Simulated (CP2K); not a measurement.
# A workflow on PbS (SMILES [S][Pb])

Wanted: a series of 8 runs (PBE/TZV2P-MOLOPT-PBE-GTH) of PbS. The setting varied is the cutoff. 

Program for the calculation: CP2K 2026.2.

8 further runs of the same task are left out: 8 set aside as unsound or not needed.

### Step 1. The structure to begin with

The species is PbS (2 atoms), meant as a singlet with charge 0. SMILES: `[S][Pb]`. The bond length is the measured one.

Bond lengths: S1–Pb2 2.287 Å.

### Step 2. Energy and gradient at PBE/TZV2P-MOLOPT-PBE-GTH (core potential) (run 1)

The input, job.inp:

```
&GLOBAL
  PROJECT_NAME job
  RUN_TYPE ENERGY_FORCE
  PRINT_LEVEL MEDIUM
&END GLOBAL

&FORCE_EVAL
  METHOD QUICKSTEP
  &DFT
    BASIS_SET_FILE_NAME BASIS_MOLOPT_UZH
    POTENTIAL_FILE_NAME POTENTIAL_UZH
    &QS
      METHOD GPW
      EPS_DEFAULT 1.0E-10
    &END QS
    &MGRID
      CUTOFF 350
      REL_CUTOFF 50
      NGRIDS 4
    &END MGRID
    &POISSON
      PERIODIC NONE
      POISSON_SOLVER WAVELET
    &END POISSON
    &SCF
      SCF_GUESS ATOMIC
      EPS_SCF 1.0E-06
      MAX_SCF 40
      &OT
        MINIMIZER DIIS
        PRECONDITIONER FULL_SINGLE_INVERSE
      &END OT
      &OUTER_SCF
        EPS_SCF 1.0E-06
        MAX_SCF 10
      &END OUTER_SCF
    &END SCF
    &XC
      &XC_FUNCTIONAL PBE
      &END XC_FUNCTIONAL
    &END XC
    &PRINT
      &MOMENTS
        PERIODIC F
        REFERENCE COM
        MAX_MOMENT 1
      &END MOMENTS
      &MO_CUBES
        NLUMO 3
        NHOMO -1
        WRITE_CUBE F
      &END MO_CUBES
      &HIRSHFELD OFF
      &END HIRSHFELD
    &END PRINT
  &END DFT
  &SUBSYS
    &CELL
      ABC 9.3 9.3 9.3
      PERIODIC NONE
    &END CELL
    &COORD
      S      0.000000     0.000000     0.000000
      Pb     0.000000     0.000000     2.286863
    &END COORD
    &TOPOLOGY
      &CENTER_COORDINATES
      &END CENTER_COORDINATES
    &END TOPOLOGY
    &KIND S
      BASIS_SET TZV2P-MOLOPT-PBE-GTH-q6
      POTENTIAL GTH-PBE-q6
    &END KIND
    &KIND Pb
      BASIS_SET TZV2P-MOLOPT-PBE-GTH-q4
      POTENTIAL GTH-PBE-q4
    &END KIND
  &END SUBSYS
  &PRINT
    &FORCES ON
    &END FORCES
  &END PRINT
&END FORCE_EVAL
```

On the command line:

```bash
$ OMP_NUM_THREADS=2 cp2k.psmp job.inp > job.out
```

The program printed:

```text
CP2K| version string:                                       CP2K version 2026.2
[...]
 GLOBAL| Method name                                                        CP2K
[...]
 GLOBAL| Run type                                                   ENERGY_FORCE
[...]
 DFT| Spin restricted Kohn-Sham (RKS) calculation                            RKS
 DFT| Multiplicity                                                             1
[...]
 DFT| Charge                                                                   0
[...]
 FUNCTIONAL| PBE:
 QS| Method:                                                                 GPW
[...]
 QS| Density cutoff [a.u.]:                                                175.0
[...]
 QS| Relative density cutoff [a.u.]:                                        25.0
[...]
                             - Atoms:                                          2
[...]
                             - Spherical basis functions:                     58
[...]
 Number of electrons:                                                         10
[...]
     1 OT DIIS     0.80E-01    0.8     0.14458391       -12.9421644191 -1.29E+01
[...]
    33 OT DIIS     0.80E-01    0.5     0.00000083       -13.7112600635 -7.80E-11
  *** SCF run converged in    33 steps ***
[...]
  Overlap energy of the core charge distribution:               0.00000007172731
  Self energy of the core charge distribution:                -31.30129766141820
  Core Hamiltonian energy:                                      6.69521191858585
  Hartree energy:                                              14.04557659232619
  Exchange-correlation energy:                                 -3.15075098472750
  Total energy:                                               -13.71126006350636
[...]
 HOMO - LUMO gap [eV] :    2.988923
 ENERGY| Total FORCE_EVAL ( QS ) energy [hartree]            -13.711260063543381
[...]
```

It took 21 s on 2 threads of Intel Xeon 6975P-C (Granite Rapids), shared host; peak memory 0.65 GiB.

### Step 3. The distorted shape: energy and gradient at PBE/TZV2P-MOLOPT-PBE-GTH (core potential) (run 2)

The input, mol.inp:

```
&GLOBAL
  PROJECT_NAME mol
  RUN_TYPE ENERGY_FORCE
  PRINT_LEVEL MEDIUM
&END GLOBAL
&FORCE_EVAL
  METHOD QUICKSTEP
  &DFT
    BASIS_SET_FILE_NAME BASIS_MOLOPT_UZH
    POTENTIAL_FILE_NAME POTENTIAL_UZH
    &QS
      METHOD GPW
      EPS_DEFAULT 1.0E-10
    &END QS
    &MGRID
      CUTOFF 350
      REL_CUTOFF 50
      NGRIDS 4
    &END MGRID
    &POISSON
      PERIODIC NONE
      POISSON_SOLVER WAVELET
    &END POISSON
    &SCF
      SCF_GUESS ATOMIC
      EPS_SCF 1.0E-06
      MAX_SCF 40
      &OT
        MINIMIZER DIIS
        PRECONDITIONER FULL_SINGLE_INVERSE
      &END OT
      &OUTER_SCF
        EPS_SCF 1.0E-06
        MAX_SCF 10
      &END OUTER_SCF
    &END SCF
    &XC
      &XC_FUNCTIONAL PBE
      &END XC_FUNCTIONAL
    &END XC
    &PRINT
      &MOMENTS
        PERIODIC F
        REFERENCE COM
        MAX_MOMENT 1
      &END MOMENTS
      &MO_CUBES
        NLUMO 3
        NHOMO -1
        WRITE_CUBE F
      &END MO_CUBES
      &HIRSHFELD OFF
      &END HIRSHFELD
    &END PRINT
  &END DFT
  &SUBSYS
    &CELL
      ABC 10.7 10.7 10.7
      PERIODIC NONE
    &END CELL
    &COORD
      S      0.000000     0.000000    -1.372137
      Pb     0.000000     0.000000     2.286863
    &END COORD
    &TOPOLOGY
      &CENTER_COORDINATES
      &END CENTER_COORDINATES
    &END TOPOLOGY
    &KIND S
      BASIS_SET TZV2P-MOLOPT-PBE-GTH-q6
      POTENTIAL GTH-PBE-q6
    &END KIND
    &KIND Pb
      BASIS_SET TZV2P-MOLOPT-PBE-GTH-q4
      POTENTIAL GTH-PBE-q4
    &END KIND
  &END SUBSYS
  &PRINT
    &FORCES ON
    &END FORCES
  &END PRINT
&END FORCE_EVAL
```

On the command line:

```bash
$ OMP_NUM_THREADS=2 cp2k.psmp -i mol.inp -o mol.out
```

The program printed:

```text
CP2K| version string:                                       CP2K version 2026.2
[...]
 GLOBAL| Method name                                                        CP2K
[...]
 GLOBAL| Run type                                                   ENERGY_FORCE
[...]
 DFT| Spin restricted Kohn-Sham (RKS) calculation                            RKS
 DFT| Multiplicity                                                             1
[...]
 DFT| Charge                                                                   0
[...]
 FUNCTIONAL| PBE:
 QS| Method:                                                                 GPW
[...]
 QS| Density cutoff [a.u.]:                                                175.0
[...]
 QS| Relative density cutoff [a.u.]:                                        25.0
[...]
                             - Atoms:                                          2
[...]
                             - Spherical basis functions:                     58
[...]
 Number of electrons:                                                         10
[...]
     1 OT DIIS     0.80E-01    1.6     0.15765197       -12.7880268599 -1.28E+01
[...]
    37 OT DIIS     0.80E-01    1.3     0.00000087       -13.5708115078 -4.75E-11
  *** SCF run converged in    37 steps ***
[...]
  Overlap energy of the core charge distribution:               0.00000000000000
  Self energy of the core charge distribution:                -31.30129766141820
  Core Hamiltonian energy:                                      6.47109138764931
  Hartree energy:                                              14.25823567407051
  Exchange-correlation energy:                                 -2.99884090806094
  Total energy:                                               -13.57081150775931
[...]
 HOMO - LUMO gap [eV] :    0.448974
 ENERGY| Total FORCE_EVAL ( QS ) energy [hartree]            -13.570811507801981
[...]
```

Run time: 1.7 min. Hardware: 2 threads of Intel Xeon 6975P-C (Granite Rapids), shared host; peak memory 0.85 GiB.

### Step 4. Energy and gradient at PBE/TZV2P-MOLOPT-PBE-GTH (core potential) (run 3)

mol.inp: that of step 3 with these lines changed.

```diff
@@ -6,3 +6,3 @@
 &FORCE_EVAL
-  METHOD QUICKSTEP
+  METHOD QS
   &DFT
@@ -10,2 +10,4 @@
     POTENTIAL_FILE_NAME POTENTIAL_UZH
+    CHARGE 0
+    MULTIPLICITY 1
     &QS
@@ -15,3 +17,3 @@
     &MGRID
-      CUTOFF 350
+      CUTOFF 450
       REL_CUTOFF 50
@@ -27,3 +29,3 @@
       MAX_SCF 40
-      &OT
+      &OT ON
         MINIMIZER DIIS
@@ -57,3 +59,3 @@
     &CELL
-      ABC 10.7 10.7 10.7
+      ABC [angstrom] 9.3 9.3 9.3
       PERIODIC NONE
@@ -61,3 +63,3 @@
     &COORD
-      S      0.000000     0.000000    -1.372137
+      S      0.000000     0.000000     0.000000
       Pb     0.000000     0.000000     2.286863
```

On the command line:

```bash
$ OMP_NUM_THREADS=2 cp2k.psmp -i mol.inp -o mol.out
```

The program printed:

```text
CP2K| version string:                                       CP2K version 2026.2
[...]
 GLOBAL| Method name                                                        CP2K
[...]
 GLOBAL| Run type                                                   ENERGY_FORCE
[...]
 DFT| Spin restricted Kohn-Sham (RKS) calculation                            RKS
 DFT| Multiplicity                                                             1
[...]
 DFT| Charge                                                                   0
[...]
 FUNCTIONAL| PBE:
 QS| Method:                                                                 GPW
[...]
 QS| Density cutoff [a.u.]:                                                225.0
[...]
 QS| Relative density cutoff [a.u.]:                                        25.0
[...]
                             - Atoms:                                          2
[...]
                             - Spherical basis functions:                     58
[...]
 Number of electrons:                                                         10
[...]
     1 OT DIIS     0.80E-01    1.2     0.14458372       -12.9421663963 -1.29E+01
[...]
    33 OT DIIS     0.80E-01    1.2     0.00000083       -13.7112604310 -7.70E-11
  *** SCF run converged in    33 steps ***
[...]
  Overlap energy of the core charge distribution:               0.00000007172731
  Self energy of the core charge distribution:                -31.30129766141820
  Core Hamiltonian energy:                                      6.69521048859573
  Hartree energy:                                              14.04557743052845
  Exchange-correlation energy:                                 -3.15075076043861
  Total energy:                                               -13.71126043100531
[...]
 HOMO - LUMO gap [eV] :    2.988930
 ENERGY| Total FORCE_EVAL ( QS ) energy [hartree]            -13.711260431042286
[...]
```

Run time: 32 s. Hardware: 2 threads of Intel Xeon 6975P-C (Granite Rapids), shared host; peak memory 0.79 GiB.

Runs 4 to 7 aren't shown in full; the table further down has their settings and results.

### Step 5. The distorted shape: energy and gradient at PBE/TZV2P-MOLOPT-PBE-GTH (core potential) (run 8)

The input, run.inp:

```
&GLOBAL
  PROJECT_NAME run
  RUN_TYPE ENERGY_FORCE
  PRINT_LEVEL MEDIUM
&END GLOBAL

&FORCE_EVAL
  METHOD Quickstep
  &DFT
    BASIS_SET_FILE_NAME BASIS_MOLOPT_UZH
    POTENTIAL_FILE_NAME POTENTIAL_UZH
    &QS
      METHOD GPW
      EPS_DEFAULT 1.0E-10
    &END QS
    &MGRID
      CUTOFF 800
      REL_CUTOFF 50
      NGRIDS 4
    &END MGRID
    &POISSON
      PERIODIC NONE
      POISSON_SOLVER WAVELET
    &END POISSON
    &SCF
      SCF_GUESS ATOMIC
      EPS_SCF 1.0E-06
      MAX_SCF 40
      &OT
        MINIMIZER DIIS
        PRECONDITIONER FULL_SINGLE_INVERSE
      &END OT
      &OUTER_SCF
        EPS_SCF 1.0E-06
        MAX_SCF 10
      &END OUTER_SCF
    &END SCF
    &XC
      &XC_FUNCTIONAL PBE
      &END XC_FUNCTIONAL
    &END XC
    &PRINT
      &MOMENTS
        PERIODIC F
        REFERENCE COM
        MAX_MOMENT 1
      &END MOMENTS
      &MO_CUBES
        NLUMO 3
        NHOMO -1
        WRITE_CUBE F
      &END MO_CUBES
      &HIRSHFELD OFF
      &END HIRSHFELD
    &END PRINT
  &END DFT
  &SUBSYS
    &CELL
      ABC 10.7 10.7 10.7
      PERIODIC NONE
    &END CELL
    &COORD
      S      0.000000     0.000000    -1.372137
      Pb     0.000000     0.000000     2.286863
    &END COORD
    &TOPOLOGY
      &CENTER_COORDINATES
      &END CENTER_COORDINATES
    &END TOPOLOGY
    &KIND S
      BASIS_SET TZV2P-MOLOPT-PBE-GTH-q6
      POTENTIAL GTH-PBE-q6
    &END KIND
    &KIND Pb
      BASIS_SET TZV2P-MOLOPT-PBE-GTH-q4
      POTENTIAL GTH-PBE-q4
    &END KIND
  &END SUBSYS
  &PRINT
    &FORCES ON
    &END FORCES
  &END PRINT
&END FORCE_EVAL
```

On the command line:

```bash
$ OMP_NUM_THREADS=2 cp2k.psmp run.inp > run.out
```

The program printed:

```text
CP2K| version string:                                       CP2K version 2026.2
[...]
 GLOBAL| Method name                                                        CP2K
[...]
 GLOBAL| Run type                                                   ENERGY_FORCE
[...]
 DFT| Spin restricted Kohn-Sham (RKS) calculation                            RKS
 DFT| Multiplicity                                                             1
[...]
 DFT| Charge                                                                   0
[...]
 FUNCTIONAL| PBE:
 QS| Method:                                                                 GPW
[...]
 QS| Density cutoff [a.u.]:                                                400.0
[...]
 QS| Relative density cutoff [a.u.]:                                        25.0
[...]
                             - Atoms:                                          2
[...]
                             - Spherical basis functions:                     58
[...]
 Number of electrons:                                                         10
[...]
     1 OT DIIS     0.80E-01    7.1     0.15765110       -12.7880383445 -1.28E+01
[...]
    36 OT DIIS     0.80E-01    5.5     0.00000071       -13.5708137580 -4.19E-11
  *** SCF run converged in    36 steps ***
[...]
  Overlap energy of the core charge distribution:               0.00000000000000
  Self energy of the core charge distribution:                -31.30129766141820
  Core Hamiltonian energy:                                      6.47108573350561
  Hartree energy:                                              14.25823829317597
  Exchange-correlation energy:                                 -2.99884012322573
  Total energy:                                               -13.57081375796234
[...]
 HOMO - LUMO gap [eV] :    0.448969
 ENERGY| Total FORCE_EVAL ( QS ) energy [hartree]            -13.570813757985615
[...]
```

Run time: 7.4 min. Hardware: 2 threads of Intel Xeon 6975P-C (Granite Rapids), shared host; peak memory 2.4 GiB.

### Step 6. Overview of the runs

```
run  cutoff                cell        partner  energy (Eh)  dipole moment (D)  HOMO energy (eV)  LUMO energy (eV)  wall time
  1     350     (9.3, 9.3, 9.3)           base   -13.711260               3.79             -5.98             -2.99       21 s
  2     350  (10.7, 10.7, 10.7)  S1–Pb2 3.66 Å   -13.570812               7.16             -4.81             -4.36    1.7 min
  3     450     (9.3, 9.3, 9.3)           base   -13.711260               3.79             -5.98             -2.99       32 s
  4     450  (10.7, 10.7, 10.7)  S1–Pb2 3.66 Å   -13.570812               7.16             -4.81             -4.36    2.8 min
  5     600     (9.3, 9.3, 9.3)           base   -13.711261               3.79             -5.98             -2.99       79 s
  6     600  (10.7, 10.7, 10.7)  S1–Pb2 3.66 Å   -13.570813               7.16             -4.81             -4.36      4 min
  7     800     (9.3, 9.3, 9.3)           base   -13.711261               3.79             -5.98             -2.99    1.8 min
  8     800  (10.7, 10.7, 10.7)  S1–Pb2 3.66 Å   -13.570814               7.16             -4.81             -4.36    7.4 min
```

Convergence of the total energy of singlet PbS with the cutoff, against the last point:

```
cutoff  from the last (mEh)  wall time
350 Ry               +0.001       21 s
450 Ry               +0.001       32 s
600 Ry               +0.000       79 s
800 Ry               +0.000    1.8 min
```

Convergence of the dipole moment of singlet PbS with the cutoff, against the last point:

```
cutoff  from the last (D)  wall time
350 Ry            -0.0001       21 s
450 Ry            -0.0001       32 s
600 Ry            -0.0000       79 s
800 Ry            +0.0000    1.8 min
```

### Step 7. Summary of results

| quantity | value |
| --- | --- |
| distorted shape, run 8: total energy | -13.57081 Eh |
| distorted shape, run 8: dipole moment | 7.16 D |
| distorted shape, run 8: HOMO energy | -4.81 eV |
| distorted shape, run 8: LUMO energy | -4.36 eV |
| distorted shape, run 8: HOMO–LUMO gap | 0.45 eV |
| distorted shape, run 8: largest force on an atom | 2.305 eV/Å |
| energy change with the S1–Pb2 bond stretched from 2.287 to 3.659 Å (run 1, cutoff 350) | 3.822 eV |
| energy change with the S1–Pb2 bond stretched from 2.287 to 3.659 Å (run 3, cutoff 450) | 3.822 eV |
| energy change with the S1–Pb2 bond stretched from 2.287 to 3.659 Å (run 5, cutoff 600) | 3.822 eV |
| energy change with the S1–Pb2 bond stretched from 2.287 to 3.659 Å (run 7, cutoff 800) | 3.822 eV |

**Reading.** With the S1–Pb2 bond stretched from 2.287 to 3.659 Å the energy rises by 3.82 eV (88 kcal/mol). The first shape isn't relaxed at this level, so the change isn't measured from a minimum. A restricted reference can't describe the breaking bond well at this length. With the S1–Pb2 bond stretched from 2.287 to 3.659 Å the energy rises by 3.82 eV (369 kJ/mol). In runs 2, 4, 6, 8 a closed-shell determinant meets a far-stretched bond; if it breaks into open shells, such a determinant describes it badly, and no broken-symmetry solution was shown. All runs together took 20 min, the longest 7.4 min.
